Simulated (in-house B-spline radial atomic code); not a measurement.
# Rn³⁺: density, ELF and screening along the radius

How do the shells of Rn³⁺ show in real space, and how much do the settings move them?

The numbers are computed with in-house B-spline radial atomic code version 1 (several methods, spin-polarised, as named in each step; spherical all-electron atom at the radial basis limit), except any that are marked as measured or tabulated.

**1. The system**

* element: radon (Z = 86)
* charge: +3
* electrons: 83
* configuration: [Xe] 4f14 5d10 6s2 6p3
* nucleus: point (non-relativistic runs) or finite (X2C runs)

The outer shells:

[Xe] 4f14 5d10 6s2 6p3
```
[Xe] core
4f [↑↓][↑↓][↑↓][↑↓][↑↓][↑↓][↑↓]
5d [↑↓][↑↓][↑↓][↑↓][↑↓]
6s [↑↓]
6p [↑ ][↑ ][↑ ]
```

Where spins are not typed, each open shell is filled with up spins first.

**2. LDA (VWN5), non-rel.**

Settings, as recorded:

```ini
Z = 86
electrons = 83.0
configuration = [Xe] 4f14 5d10 6s2 6p3
hamiltonian = nr
method = lda,vwn
spin_polarised = True
```

Run with:

```console
$ python run_scf.py task.json out
```

The settings of every run stand in task.json; they run in order.

Main fields of the result record, rounded:

```text
{
  "status": "converged",
  "scf [iteration, energy, orbital gradient]": [
    [1, -21854.5639862, 0.911],
    [2, -21856.1733634, 0.371],
    [3, -21859.104801, 0.0309],
    [4, -21859.1242161, 0.0114],
    [5, -21859.1264337, 0.00301],
    [6, -21859.1266502, 0.000832],
    [7, -21859.1266635, 2.59e-05],
    [8, -21859.1266635, 1.58e-05],
    [9, -21859.1266635, 1.75e-07]
  ],
  "energy [hartree]": {"total": -21859.1266635, "kinetic": 21852.5458088, "nuclear": -51867.9663278, "coulomb": 8537.23871213, "xc": -380.944856674},
  "orbitals [hartree, bohr; first row names the columns]": [
    ["name", "occ", "eps", "<r>", "<r^2>", "<1/r>", "r_max", "density_at_nucleus", "spin_orbit_zeta"],
    ["1s up", 1.0, -3205.8999, 0.017601, 0.00041384, 85.402, 0.011685, 199650.0, "-"],
    ["1s down", 1.0, -3205.8969, 0.017601, 0.00041384, 85.402, 0.011685, 199650.0, "-"],
    ["2s up", 1.0, -547.71533, 0.073863, 0.0063903, 20.186, 0.063349, 22273.0, "-"],
    ["2s down", 1.0, -547.71381, 0.073863, 0.0063903, 20.186, 0.063349, 22273.0, "-"],
    ["2p up", 3.0, -528.6716, 0.062325, 0.0046994, 20.234, 0.049049, "-", 50.823],
    ["2p down", 3.0, -528.66927, 0.062326, 0.0046994, 20.234, 0.049049, "-", 50.822],
    ["3s up", 1.0, -134.50436, 0.18503, 0.038977, 7.8899, 0.17208, 5074.6, "-"],
    ["3s down", 1.0, -134.50244, 0.18503, 0.038977, 7.8899, 0.17208, 5074.6, "-"],
    ["3p up", 3.0, -125.30843, 0.17576, 0.035681, 7.8534, 0.16143, "-", 11.275],
    ["3p down", 3.0, -125.30623, 0.17576, 0.035681, 7.8534, 0.16143, "-", 11.274],
    ["3d up", 5.0, -108.08063, 0.15277, 0.027194, 7.7973, 0.12616, "-", 1.8523],
    ["3d down", 5.0, -108.07858, 0.15277, 0.027194, 7.7973, 0.12616, "-", 1.8523],
    ["4s up", 1.0, -32.364226, 0.40064, 0.18057, 3.5148, 0.37909, 1312.1, "-"],
    ["4s down", 1.0, -32.360836, 0.40063, 0.18056, 3.5149, 0.37909, 1312.1, "-"],
    ["4p up", 3.0, -28.242482, 0.4017, 0.18284, 3.4349, 0.37659, "-", 2.79],
    ["4p down", 3.0, -28.238913, 0.40168, 0.18282, 3.435, 0.37659, "-", 2.7901],
    ["4d up", 5.0, -20.583455, 0.40194, 0.18582, 3.2719, 0.36566, "-", 0.4107],
    ["4d down", 5.0, -20.579757, 0.40192, 0.18579, 3.272, 0.36566, "-", 0.41075],
    ["5s up", 1.0, -7.0166408, 0.85902, 0.82484, 1.5645, 0.80317, 303.87, "-"],
    ["5s down", 1.0, -7.0073013, 0.85852, 0.82364, 1.5651, 0.80324, 304.04, "-"],
    ["5p up", 3.0, -5.5347161, 0.90825, 0.92673, 1.4669, 0.83636, "-", 0.58914],
    ["5p down", 3.0, -5.5242215, 0.90711, 0.92396, 1.4682, 0.83638, "-", 0.5901],
    ["4f up", 7.0, -10.086695, 0.39936, 0.18811, 2.9963, 0.31624, "-", 0.077748],
    ["4f down", 7.0, -10.082873, 0.3993, 0.18805, 2.9966, 0.31623, "-", 0.077765],
    ["5d up", 5.0, -3.0339625, 1.0596, 1.2806, 1.2367, 0.93009, "-", 0.065497],
    ["5d down", 5.0, -3.0167174, 1.0542, 1.2658, 1.2422, 0.92934, "-", 0.06609],
    ["6s up", 1.0, -1.6762346, 1.9702, 4.3164, 0.64838, 1.8064, 53.394, "-"],
    ["6s down", 1.0, -1.6014199, 1.9654, 4.3059, 0.65243, 1.7925, 54.581, "-"],
    ["6p up", 3.0, -1.2921425, 2.2095, 5.4411, 0.57426, 2.0055, "-", 0.090417]
  ],
  "sum_r [bohr^k]": {"-1": 603.1159, "1": 44.62701, "2": 51.43324},
  "density_at_nucleus [bohr^-3]": 457337.1,
  "spin_density_at_nucleus [bohr^-3]": -1.520145,
  "mass_velocity [hartree]": -4672.856,
  "darwin [hartree]": 3289.921,
  "radius_at_0.001 [bohr]": 3.86,
  "radius_enclosing_fraction [bohr]": {"0.5": 0.3508, "0.9": 1.244, "0.99": 2.764},
  "slater [hartree]": {
    "F0(6s up,6s up)": 0.45629,
    "F0(6s up,6s down)": 0.45685,
    "F0(6s up,6p up)": 0.42889,
    "G1(6s up,6p up)": 0.29418,
    "F0(6s down,6s down)": 0.45742,
    "F0(6s down,6p up)": 0.42926,
    "F0(6p up,6p up)": 0.40704,
    "F2(6p up,6p up)": 0.22519
  }
}
```

Run time: 0.34 s. Hardware: 1 thread, shared host.

radius_at_0.001 is where the density falls to 0.001 electrons per bohr³.

The record's radial tables, every 2nd point:

| r (bohr) | 4πr²n (1/bohr) | ELF | screened charge r·V (e) | reduced gradient s | 4πr²(n↑−n↓) |
| --- | --- | --- | --- | --- | --- |
| 0.00332 | 35.82 | 0.9982 | 84.02 | 0.4345 | -0.00002 |
| 0.00517 | 63.32 | 0.9957 | 82.97 | 0.4796 | 0.0002751 |
| 0.00805 | 94.47 | 0.9839 | 81.41 | 0.5522 | 0.001889 |
| 0.0125 | 111.0 | 0.8982 | 79.18 | 0.6510 | 0.008165 |
| 0.0195 | 104.3 | 0.4847 | 76.02 | 0.6517 | 0.02579 |
| 0.0304 | 113.3 | 0.3823 | 71.60 | 0.3332 | 0.05097 |
| 0.0474 | 153.8 | 0.7002 | 65.60 | 0.3145 | 0.03692 |
| 0.0738 | 141.8 | 0.4953 | 58.02 | 0.4331 | -0.006195 |
| 0.115 | 142.9 | 0.5178 | 48.81 | 0.2244 | 0.08901 |
| 0.179 | 126.0 | 0.5842 | 38.52 | 0.4347 | 0.01278 |
| 0.279 | 98.31 | 0.4515 | 27.87 | 0.1649 | 0.1622 |
| 0.434 | 82.27 | 0.6738 | 18.26 | 0.4678 | 0.007413 |
| 0.676 | 31.40 | 0.3281 | 11.44 | 0.3578 | 0.4544 |
| 1.05 | 21.02 | 0.6813 | 6.610 | 0.5654 | -0.03685 |
| 1.64 | 6.171 | 0.3083 | 4.171 | 0.7354 | 1.501 |
| 2.55 | 2.153 | 0.7787 | 3.182 | 1.199 | 1.383 |
| 3.98 | 0.1438 | 0.2375 | 3.005 | 4.924 | 0.1150 |
| 6.20 | 0.0005922 | 0.0003553 | 3.000 | 44.71 | 0.0005386 |

**3. PBE, non-rel.**

The settings differ from step 2 so:

```diff
@@ -4,3 +4,3 @@
 hamiltonian = nr
-method = lda,vwn
+method = pbe,pbe
 spin_polarised = True
```

Result record:

```text
{
  "status": "converged",
  "iterations": 9,
  "energy [hartree]": {"total": -21868.3917944, "kinetic": 21863.681172, "nuclear": -51879.7480916, "coulomb": 8537.95882011, "xc": -390.283694907},
  "orbitals [hartree, bohr; first row names the columns]": [
    ["name", "occ", "eps", "<r>"],
    ["1s up", 1.0, -3207.9525, 0.017592],
    ["1s down", 1.0, -3207.9497, 0.017592],
    ["2s up", 1.0, -547.98136, 0.073833],
    ["2s down", 1.0, -547.98025, 0.073833],
    ["2p up", 3.0, -528.78629, 0.062314],
    ["2p down", 3.0, -528.78411, 0.062314],
    ["3s up", 1.0, -134.55938, 0.18492],
    ["3s down", 1.0, -134.55779, 0.18492],
    ["3p up", 3.0, -125.32239, 0.1757],
    ["3p down", 3.0, -125.32037, 0.1757],
    ["3d up", 5.0, -108.07559, 0.15273],
    ["3d down", 5.0, -108.07369, 0.15273],
    ["4s up", 1.0, -32.406978, 0.40018],
    ["4s down", 1.0, -32.403914, 0.40017],
    ["4p up", 3.0, -28.265294, 0.40134],
    ["4p down", 3.0, -28.261978, 0.40132],
    ["4d up", 5.0, -20.585332, 0.4017],
    ["4d down", 5.0, -20.581825, 0.40167],
    ["5s up", 1.0, -7.0167456, 0.85924],
    ["5s down", 1.0, -7.007896, 0.85894],
    ["5p up", 3.0, -5.5316752, 0.90837],
    ["5p down", 3.0, -5.5221897, 0.90739],
    ["4f up", 7.0, -10.070339, 0.39927],
    ["4f down", 7.0, -10.066627, 0.39921],
    ["5d up", 5.0, -3.0274109, 1.0593],
    ["5d down", 5.0, -3.0114112, 1.0531],
    ["6s up", 1.0, -1.6700988, 1.9761],
    ["6s down", 1.0, -1.5806751, 1.9683],
    ["6p up", 3.0, -1.2885965, 2.2139]
  ],
  "sum_r [bohr^k]": {"-1": 603.2529, "1": 44.6357, "2": 51.49197}
}
```

It took 0.21 s on 1 thread, shared host.

Fields along the radius, from the same record (one point in 4):

| r (bohr) | 4πr²n (1/bohr) | ELF | screened charge r·V (e) | reduced gradient s | 4πr²(n↑−n↓) |
| --- | --- | --- | --- | --- | --- |
| 0.00332 | 35.86 | 0.9982 | 84.02 | 0.4346 | -0.00004 |
| 0.00806 | 94.62 | 0.9838 | 81.40 | 0.5526 | 0.001813 |
| 0.0195 | 104.3 | 0.4842 | 76.01 | 0.6520 | 0.02533 |
| 0.0474 | 153.9 | 0.7005 | 65.59 | 0.3145 | 0.03608 |
| 0.115 | 143.0 | 0.5180 | 48.80 | 0.2239 | 0.08721 |
| 0.279 | 98.28 | 0.4514 | 27.87 | 0.1636 | 0.1586 |
| 0.677 | 31.27 | 0.3281 | 11.42 | 0.3540 | 0.4506 |
| 1.64 | 6.125 | 0.3026 | 4.176 | 0.7340 | 1.489 |
| 3.99 | 0.1425 | 0.2336 | 3.006 | 4.877 | 0.1141 |

**4. Hartree-Fock, non-rel.**

The settings differ from step 3 so:

```diff
@@ -4,3 +4,3 @@
 hamiltonian = nr
-method = pbe,pbe
+method = hf
 spin_polarised = True
```

Result record:

```text
{
  "status": "converged",
  "iterations": 11,
  "energy [hartree]": {"total": -21864.6945266, "kinetic": 21864.694528, "nuclear": -51880.1874413, "coulomb": 8537.48245996, "exact_exchange": -386.684073299},
  "orbitals [hartree, bohr; first row names the columns]": [
    ["name", "occ", "eps", "<r>"],
    ["1s up", 1.0, -3231.4487, 0.017592],
    ["1s down", 1.0, -3231.4428, 0.017592],
    ["2s up", 1.0, -558.04258, 0.073796],
    ["2s down", 1.0, -558.04012, 0.073796],
    ["2p up", 3.0, -537.80781, 0.06235],
    ["2p down", 3.0, -537.80286, 0.062351],
    ["3s up", 1.0, -139.54996, 0.1846],
    ["3s down", 1.0, -139.54532, 0.1846],
    ["3p up", 3.0, -129.80015, 0.17561],
    ["3p down", 3.0, -129.79292, 0.17561],
    ["3d up", 5.0, -111.82878, 0.15286],
    ["3d down", 5.0, -111.82575, 0.15286],
    ["4s up", 1.0, -35.048913, 0.39832],
    ["4s down", 1.0, -35.038769, 0.39831],
    ["4p up", 3.0, -30.619295, 0.39978],
    ["4p down", 3.0, -30.606273, 0.39984],
    ["4d up", 5.0, -22.457409, 0.40038],
    ["4d down", 5.0, -22.45096, 0.40034],
    ["5s up", 1.0, -8.0331932, 0.86066],
    ["5s down", 1.0, -8.0057013, 0.86138],
    ["5p up", 3.0, -6.3502126, 0.9099],
    ["5p down", 3.0, -6.3198531, 0.91117],
    ["4f up", 7.0, -11.232729, 0.39833],
    ["4f down", 7.0, -11.22823, 0.39828],
    ["5d up", 5.0, -3.4449631, 1.0595],
    ["5d down", 5.0, -3.4220247, 1.0494],
    ["6s up", 1.0, -1.9664419, 2.0098],
    ["6s down", 1.0, -1.6712371, 2.0075],
    ["6p up", 3.0, -1.462733, 2.2334]
  ],
  "sum_r [bohr^k]": {"-1": 603.258, "1": 44.73097, "2": 51.98226}
}
```

It took 0.34 s on 1 thread, shared host.

Fields along the radius, from the same record (one point in 4):

| r (bohr) | 4πr²n (1/bohr) | ELF | screened charge r·V (e) | reduced gradient s | 4πr²(n↑−n↓) |
| --- | --- | --- | --- | --- | --- |
| 0.00333 | 36.01 | 0.9982 | 84.02 | 0.4346 | 0.00006 |
| 0.00808 | 94.80 | 0.9838 | 81.39 | 0.5530 | 0.002044 |
| 0.0196 | 104.2 | 0.4786 | 75.97 | 0.6505 | 0.02550 |
| 0.0476 | 154.2 | 0.7024 | 65.53 | 0.3159 | 0.03472 |
| 0.116 | 143.6 | 0.5268 | 48.61 | 0.2231 | 0.08494 |
| 0.281 | 98.77 | 0.4611 | 27.70 | 0.1596 | 0.1536 |
| 0.682 | 30.84 | 0.3294 | 11.34 | 0.3442 | 0.4421 |
| 1.66 | 5.846 | 0.2911 | 4.161 | 0.7366 | 1.528 |
| 4.02 | 0.1442 | 0.2491 | 3.005 | 4.911 | 0.1116 |

**5. OLYP, non-rel.**

The settings differ from step 4 so:

```diff
@@ -4,3 +4,3 @@
 hamiltonian = nr
-method = hf
+method = optx,lyp
 spin_polarised = True
```

Result record:

```text
{
  "status": "converged",
  "iterations": 10,
  "energy [hartree]": {"total": -21876.7099694, "kinetic": 21872.7205711, "nuclear": -51896.6700331, "coulomb": 8546.08188336, "xc": -398.842390754},
  "orbitals [hartree, bohr; first row names the columns]": [
    ["name", "occ", "eps", "<r>"],
    ["1s up", 1.0, -3207.8388, 0.017594],
    ["1s down", 1.0, -3207.8358, 0.017594],
    ["2s up", 1.0, -548.24564, 0.073831],
    ["2s down", 1.0, -548.24427, 0.073831],
    ["2p up", 3.0, -529.0854, 0.062312],
    ["2p down", 3.0, -529.08283, 0.062312],
    ["3s up", 1.0, -134.69122, 0.1849],
    ["3s down", 1.0, -134.68935, 0.1849],
    ["3p up", 3.0, -125.46517, 0.17567],
    ["3p down", 3.0, -125.46287, 0.17567],
    ["3d up", 5.0, -108.25284, 0.15268],
    ["3d down", 5.0, -108.25071, 0.15268],
    ["4s up", 1.0, -32.453003, 0.4001],
    ["4s down", 1.0, -32.449855, 0.40008],
    ["4p up", 3.0, -28.316178, 0.40119],
    ["4p down", 3.0, -28.31274, 0.40117],
    ["4d up", 5.0, -20.646849, 0.40137],
    ["4d down", 5.0, -20.643156, 0.40133],
    ["5s up", 1.0, -7.0351467, 0.85835],
    ["5s down", 1.0, -7.0288347, 0.85836],
    ["5p up", 3.0, -5.5493381, 0.90709],
    ["5p down", 3.0, -5.5431624, 0.90634],
    ["4f up", 7.0, -10.132457, 0.39862],
    ["4f down", 7.0, -10.128486, 0.39856],
    ["5d up", 5.0, -3.0417709, 1.0565],
    ["5d down", 5.0, -3.0293076, 1.0491],
    ["6s up", 1.0, -1.671287, 1.9705],
    ["6s down", 1.0, -1.5615756, 1.9737],
    ["6p up", 3.0, -1.2881607, 2.203]
  ],
  "sum_r [bohr^k]": {"-1": 603.4497, "1": 44.54703, "2": 51.22525}
}
```

It took 0.2 s on 1 thread, shared host.

Fields along the radius, from the same record (one point in 4):

| r (bohr) | 4πr²n (1/bohr) | ELF | screened charge r·V (e) | reduced gradient s | 4πr²(n↑−n↓) |
| --- | --- | --- | --- | --- | --- |
| 0.00332 | 35.85 | 0.9982 | 84.02 | 0.4345 | -0.00004 |
| 0.00804 | 94.46 | 0.9840 | 81.41 | 0.5521 | 0.001835 |
| 0.0195 | 104.3 | 0.4842 | 76.01 | 0.6519 | 0.02583 |
| 0.0473 | 153.8 | 0.6998 | 65.62 | 0.3137 | 0.03695 |
| 0.115 | 143.1 | 0.5182 | 48.78 | 0.2241 | 0.08854 |
| 0.278 | 98.26 | 0.4474 | 27.93 | 0.1651 | 0.1586 |
| 0.675 | 31.36 | 0.3257 | 11.43 | 0.3554 | 0.4573 |
| 1.64 | 6.097 | 0.3012 | 4.164 | 0.7332 | 1.522 |
| 3.97 | 0.1455 | 0.2382 | 3.006 | 4.746 | 0.1107 |

**6. B97-1, non-rel.**

The settings differ from step 5 so:

```diff
@@ -4,3 +4,3 @@
 hamiltonian = nr
-method = optx,lyp
+method = b97_1
 spin_polarised = True
```

Result record:

```text
{
  "status": "converged",
  "iterations": 10,
  "energy [hartree]": {"total": -21868.8461804, "kinetic": 21863.6969733, "nuclear": -51880.460835, "coulomb": 8538.67910534, "exact_exchange": -81.180412465, "xc": -309.581011554},
  "orbitals [hartree, bohr; first row names the columns]": [
    ["name", "occ", "eps", "<r>"],
    ["1s up", 1.0, -3212.7353, 0.017593],
    ["1s down", 1.0, -3212.7318, 0.017593],
    ["2s up", 1.0, -550.10892, 0.073827],
    ["2s down", 1.0, -550.10728, 0.073827],
    ["2p up", 3.0, -530.68443, 0.062325],
    ["2p down", 3.0, -530.6814, 0.062325],
    ["3s up", 1.0, -135.62682, 0.18488],
    ["3s down", 1.0, -135.62428, 0.18488],
    ["3p up", 3.0, -126.27925, 0.1757],
    ["3p down", 3.0, -126.27587, 0.1757],
    ["3d up", 5.0, -108.88848, 0.15277],
    ["3d down", 5.0, -108.88613, 0.15277],
    ["4s up", 1.0, -32.946153, 0.39994],
    ["4s down", 1.0, -32.941645, 0.39992],
    ["4p up", 3.0, -28.748027, 0.40115],
    ["4p down", 3.0, -28.742698, 0.40114],
    ["4d up", 5.0, -20.978113, 0.40148],
    ["4d down", 5.0, -20.973968, 0.40145],
    ["5s up", 1.0, -7.2367952, 0.85929],
    ["5s down", 1.0, -7.225329, 0.85943],
    ["5p up", 3.0, -5.7102125, 0.90838],
    ["5p down", 3.0, -5.6981307, 0.90819],
    ["4f up", 7.0, -10.325247, 0.39901],
    ["4f down", 7.0, -10.321339, 0.39895],
    ["5d up", 5.0, -3.1220944, 1.0587],
    ["5d down", 5.0, -3.1073437, 1.0518],
    ["6s up", 1.0, -1.7366375, 1.9783],
    ["6s down", 1.0, -1.6157944, 1.9964],
    ["6p up", 3.0, -1.3271269, 2.2071]
  ],
  "sum_r [bohr^k]": {"-1": 603.2612, "1": 44.63268, "2": 51.47934}
}
```

Wall time 0.32 s (1 thread, shared host).

The record's radial tables, every 4th point:

| r (bohr) | 4πr²n (1/bohr) | ELF | screened charge r·V (e) | reduced gradient s | 4πr²(n↑−n↓) |
| --- | --- | --- | --- | --- | --- |
| 0.00332 | 35.86 | 0.9982 | 84.02 | 0.4345 | 0.0001045 |
| 0.00805 | 94.55 | 0.9839 | 81.41 | 0.5524 | 0.002173 |
| 0.0195 | 104.3 | 0.4842 | 76.01 | 0.6521 | 0.02586 |
| 0.0473 | 153.8 | 0.7000 | 65.63 | 0.3137 | 0.03787 |
| 0.115 | 143.0 | 0.5180 | 48.80 | 0.2239 | 0.08985 |
| 0.279 | 98.33 | 0.4515 | 27.87 | 0.1641 | 0.1638 |
| 0.676 | 31.26 | 0.3251 | 11.44 | 0.3554 | 0.4656 |
| 1.64 | 6.094 | 0.2982 | 4.178 | 0.7347 | 1.522 |
| 3.97 | 0.1453 | 0.2289 | 3.006 | 4.875 | 0.1116 |

**7. Results**

| run | total energy (hartree) | highest level (eV) | radius holding 50 / 90 / 99 % (bohr) | radius at n = 0.001 (bohr) | ELF minima on the full grid (bohr) |
| --- | --- | --- | --- | --- | --- |
| LDA (VWN5), non-rel. | -21859.1267 | -35.161 | 0.351 / 1.24 / 2.76 | 3.86 | 0.024, 0.092, 0.22, 0.68, 1.6 |
| PBE, non-rel. | -21868.3918 | -35.064 | 0.351 / 1.24 / 2.77 | 3.86 | 0.024, 0.092, 0.22, 0.68, 1.6 |
| Hartree-Fock, non-rel. | -21864.6945 | -39.803 | 0.351 / 1.24 / 2.80 | 3.89 | 0.025, 0.093, 0.23, 0.68, 1.7 |
| OLYP, non-rel. | -21876.7100 | -35.053 | 0.350 / 1.24 / 2.75 | 3.85 | 0.024, 0.092, 0.22, 0.68, 1.6 |
| B97-1, non-rel. | -21868.8462 | -36.113 | 0.351 / 1.24 / 2.77 | 3.86 | 0.024, 0.092, 0.22, 0.68, 1.6 |

What this shows: In the first run ELF has 5 minima on the grid, which mark the borders between shells. On the record's full grid the screened charge (r times the electrostatic potential) falls from 85.9 near the nucleus to 3.00 at 7.7 bohr; far out it tends to the net charge, 3. The grid is coarse (about 25 % a step), so the places of minima are rough.

Members of this set that are not shown: 2 used exact exchange with fractional occupations of an open shell, which is unsound here.
